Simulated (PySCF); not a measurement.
**TMS (C₄H₁₂Si): NMR shifts at several levels of theory**

The runs use PySCF 2.14.0, with density-fitted response routines of our own; the level of theory stands in each step. All values are computed, except where a source is named. Atoms are numbered from 0 throughout.

### 1 Starting geometry

17 atoms, charge 0, multiplicity 1; geometry from: GFN2-xTB.

Bonds of the start (Å): C0–Si1 1.91, Si1–C2 1.91, Si1–C3 1.91, Si1–C4 1.91, C0–H5 1.09, C0–H6 1.09, C0–H7 1.09, C2–H8 1.09, C2–H9 1.09, C2–H10 1.09, C3–H11 1.09, C3–H12 1.09, C3–H13 1.09, C4–H14 1.09, C4–H15 1.09, C4–H16 1.09.

### 2 Shielding tensors: wB97X-D/pcSseg-0

The job: settings as JSON, then the geometry in Å.

```
{"job": {"kind": "nmr", "xc": "wB97X-D", "basis": "pcSseg-0", "pop": false}, "charge": 0, "multiplicity": 1}
C     -0.406572    -1.213421    -1.419378
Si    -0.001168    -0.000673    -0.001754
C      0.008130     1.785545    -0.675355
C     -1.319794    -0.154927     1.370252
C      1.716091    -0.415535     0.721562
H     -1.379676    -1.003559    -1.853159
H     -0.418731    -2.241638    -1.070248
H      0.327027    -1.147965    -2.217335
H      0.242457     2.501867     0.106393
H     -0.958122     2.057909    -1.089187
H      0.746490     1.907664    -1.462097
H     -2.312057     0.075313     0.994143
H     -1.350945    -1.160472     1.779082
H     -1.116988     0.525824     2.191677
H      1.746276    -1.426357     1.117085
H      2.493128    -0.336762    -0.032799
H      1.977455     0.259220     1.531210
```

Level: GIAO wB97X-D/pcSseg-0 NMR shielding, non-relativistic, gas phase.

Command:

```console
OMP_NUM_THREADS=1 python probes_run.py task.json out
```

This one command runs all jobs of the session in turn.

Q: Estimate the wall time and peak memory of this first job on 1 thread of Intel Xeon at 2.30GHz, shared host.

About 6.3 s, with a peak of 0.5 GiB.
